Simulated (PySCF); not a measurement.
# C3H9Cr: ligand-field states, part 2 of 2

PySCF 2.14.0. Atoms count from 0.

## 5. Ligand-field states: state-averaged CASSCF (avg hs)

The job: settings as JSON, then the geometry in Å.

```
{"job": {"kind": "lf", "basis": {"metal": "x2c-TZVPall", "ligand": "x2c-SVPall"}, "nevpt": true, "avg": "hs"}, "charge": 0, "metal": "Cr", "open_shell": "d3"}
Cr     0.000000     0.000000     0.000000
C      1.920695    -0.004399     0.563627
H      2.419848     0.886155     0.162792
H      2.017593    -0.012462     1.651824
H      2.408334    -0.897008     0.152169
C     -0.959362     1.663730     0.563577
H     -0.973715     1.770216     1.650732
H     -0.454709     2.532261     0.122324
H     -1.990221     1.627589     0.190477
C     -0.955831    -1.666472     0.563753
H     -1.018059    -1.739351     1.652200
H     -1.969208    -1.662842     0.144038
H     -0.415701    -2.538397     0.174799
```

Level: state-averaged CASSCF of the metal d shell, SC-NEVPT2 on the averaged canonical orbitals, state-interaction spin-orbit coupling.

The program printed:

```text
basis functions 135, electrons 51, active (3e, 5o)
stage 1: DIIS on the effective Fock matrix, level shift 0.30
cycle   1  E = -1168.0943012732  dE = -1.168e+03  max|g| = 1.828e-01
cycle   2  E = -1168.1751537680  dE = -8.085e-02  max|g| = 1.401e-01
cycle   3  E = -1168.1108630423  dE =  6.429e-02  max|g| = 3.485e-01
cycle   4  E = -1168.1344777191  dE = -2.361e-02  max|g| = 2.962e-01
cycle   5  E = -1168.1812588901  dE = -4.678e-02  max|g| = 1.854e-01
cycle   6  E = -1168.2228839377  dE = -4.163e-02  max|g| = 1.238e-01
cycle   7  E = -1168.2343769025  dE = -1.149e-02  max|g| = 2.125e-02
cycle   8  E = -1168.2367301999  dE = -2.353e-03  max|g| = 1.195e-02
cycle   9  E = -1168.2342599487  dE =  2.470e-03  max|g| = 4.530e-02
cycle  10  E = -1168.2233283712  dE =  1.093e-02  max|g| = 1.039e-01
cycle  11  E = -1168.1727103006  dE =  5.062e-02  max|g| = 2.454e-01
cycle  12  E = -1167.9305239741  dE =  2.422e-01  max|g| = 5.925e-01
cycle  13  E = -1167.1386373699  dE =  7.919e-01  max|g| = 1.201e+00
cycle  14  E = -1166.1253432173  dE =  1.013e+00  max|g| = 1.381e+00
cycle  15  E = -1165.4909683472  dE =  6.344e-01  max|g| = 1.375e+00
stage 2: quasi-Newton rotations from the point of smallest gradient
cycle  17  E = -1168.2372946051  dE = -5.644e-04  max|g| = 2.031e-02
cycle  18  E = -1168.2376528526  dE = -3.582e-04  max|g| = 3.882e-03
cycle  19  E = -1168.2376991852  dE = -4.633e-05  max|g| = 1.186e-03
cycle  20  E = -1168.2377071425  dE = -7.957e-06  max|g| = 4.100e-04
cycle  21  E = -1168.2377077760  dE = -6.335e-07  max|g| = 2.131e-04
cycle  22  E = -1168.2377079463  dE = -1.703e-07  max|g| = 5.814e-05
cycle  23  E = -1168.2377079632  dE = -1.690e-08  max|g| = 3.003e-05
cycle  24  E = -1168.2377079659  dE = -2.755e-09  max|g| = 6.079e-06
converged average energy = -1168.2377079659

 mult deg   label        CASSCF/cm-1   NEVPT2/cm-1
   4   1   4F                  0.0           0.0
   2   1   2H              16345.7       14623.6
   2   1   2H              16956.4       14877.8
   2   1   2H              16965.6       14885.2
   4   1   4F              11021.0       15462.5
   4   1   4F              11377.4       15863.8
   4   1   4F              11408.0       15893.4
   2   1   2G              19141.1       17121.9
   2   1   2G              19148.8       17130.5
   4   1   4F              14934.9       19241.2
   4   1   4F              14955.6       19263.8
   2   1   2P              22211.6       20513.0
   2   1   2P              22229.6       20535.4
   4   1   4P              17634.3       20627.1
   2   1   2G              23687.3       24546.4
   2   1   2G              26636.9       29345.9
   2   1   2G              26852.1       29451.4
   2   1   2G              26857.0       29455.7
   2   1   2H              29010.0       30941.0
   2   1   2H              29029.5       30956.7
   2   1   2H              30850.0       31635.8
   2   1   2D              30226.4       31657.7
   2   1   2H              30232.8       31822.0
   2   1   2H              30252.8       32121.4
   2   1   2G              31545.3       33518.7
   4   1   4F              28177.8       33880.6
   2   1   2G              31596.9       33910.3
   2   1   2G              31605.9       33917.3
   2   1   2D              36714.6       36366.4
   2   1   2D              36722.1       36378.4
   2   1   2P              35133.5       36916.8
   2   1   2D              39373.4       39466.3
   4   1   4P              37143.7       41308.0
   4   1   4P              37164.7       41325.0
   2   1   2H              42524.1       46571.7
   2   1   2H              42531.0       46582.3
   2   1   2F              49190.8       48598.8
   2   1   2F              49219.1       48638.0
   2   1   2F              49432.7       50868.5
   2   1   2H              47004.9       51086.9
   2   1   2H              47009.9       51107.8
   2   1   2F              52643.5       51978.3
   2   1   2F              52834.9       54511.4
   2   1   2F              52836.9       54520.5
   2   1   2F              53606.8       54888.1
   2   1   2D              62477.0       58605.0
   2   1   2D              66621.7       62884.8
   2   1   2D              66637.2       62900.5
   2   1   2D              82150.2       80515.2
   2   1   2D              82181.2       80551.2

spin-orbit levels / cm-1
      0.00  x2  4F 1.00
      4.81  x2  4F 1.00
  14608.85  x2  2H 0.98
  14808.98  x2  2H 0.54 2H 0.42
  14869.98  x2  2H 0.53 2H 0.41
  15429.87  x2  4F 0.91 4F 0.06
  15432.27  x2  4F 0.93 4F 0.05
  15835.19  x2  4F 0.58 4F 0.38
  15884.48  x2  4F 0.69 4F 0.23 4F 0.04
  15930.09  x2  4F 0.73 4F 0.23
  15984.55  x2  4F 0.56 4F 0.37 4F 0.06
  17099.66  x2  2G 0.57 2G 0.41
  17149.21  x2  2G 0.57 2G 0.40
  19230.51  x2  4F 0.70 4F 0.27
  19262.18  x2  4F 0.84 4F 0.14
  19277.00  x2  4F 0.81 4F 0.17
  19304.63  x2  4F 0.73 4F 0.26
  20399.83  x2  2P 0.36 4P 0.34 2P 0.28
  20520.63  x2  4P 0.38 2P 0.32 2P 0.28
  20733.20  x2  4P 0.61 2P 0.22 2P 0.16
  20778.38  x2  4P 0.64 2P 0.22 2P 0.13
  24576.52  x2  2G 1.00
  29352.86  x2  2G 0.95
  29428.50  x2  2G 0.51 2G 0.44 2G 0.04
  29488.14  x2  2G 0.53 2G 0.46
  30850.34  x2  2H 0.51 2H 0.42 2D 0.04
  31013.26  x2  2H 0.54 2H 0.45
  31627.23  x2  2H 0.96
  31686.07  x2  2D 0.86 2H 0.06
  31855.70  x2  2H 0.87 2D 0.06
```

Run time: 9.7 s. Hardware: 1 thread of Intel Xeon Platinum 8259CL at 2.50GHz, shared host; peak memory 0.39 GiB.

Warnings kept with the result: strongly covalent, metal-shell active space is small for this complex.

From this job:

| quantity | value |
| --- | --- |
| spin-orbit constant ζ | 228 cm⁻¹ |

Powder susceptibility:

| T (K) | χT (cm³ K/mol) | μ(eff) |
| --- | --- | --- |
| 2 | 1.491 | 3.45 |
| 20 | 1.824 | 3.82 |
| 100 | 1.837 | 3.83 |
| 300 | 1.851 | 3.85 |

## 6. The runs side by side

From the NEVPT2 states (cm⁻¹; the spread is that of the fitted one-electron ligand-field levels):

| step | setting | ground state | next state | orbital spread | Racah B | ζ | μ(eff), 300 K |
| --- | --- | --- | --- | --- | --- | --- | --- |
| 3 | as given | 4F | 2H at 14384 | 18796 | 851 | 220 | 3.85 |
| 4 | basis x2c-TZVPall | 4F | 2H at 14314 | 18558 | 844 | 221 | 3.85 |
| 5 | avg hs | 4F | 2H at 14624 | 18148 | 866 | 228 | 3.85 |

## 7. Results

This closing draws on all 2 parts.

| quantity | value |
| --- | --- |
| point group | C3 |
| rotational constants (main isotopes) | 4.81, 4.79, 2.73 GHz |
| spin-orbit constant ζ (step 3, state-averaged CASSCF) | 220 cm⁻¹ |
| ground multiplicity, μ(eff) at 300 K (step 3, 3 donors at 2.00 Å) | 4, 3.85 μB |
| ground multiplicity, μ(eff) at 300 K (step 4, 3 donors at 2.00 Å) | 4, 3.85 μB |
| ground multiplicity, μ(eff) at 300 K (step 5, 3 donors at 2.00 Å) | 4, 3.85 μB |

**Reading.** The optimisation took 18 steps and gained 0.514 eV; among the close pairs (by a distance rule), Cr0–C5 changed most, from 1.868 to 2.001 Å. In step 3, χT goes from 1.52 at 2 K to 1.85 cm³ K/mol at 300 K, as higher levels fill or mix in. The bonding is strongly covalent, and an active space of the metal's shell alone is small for it, so these values are rough.
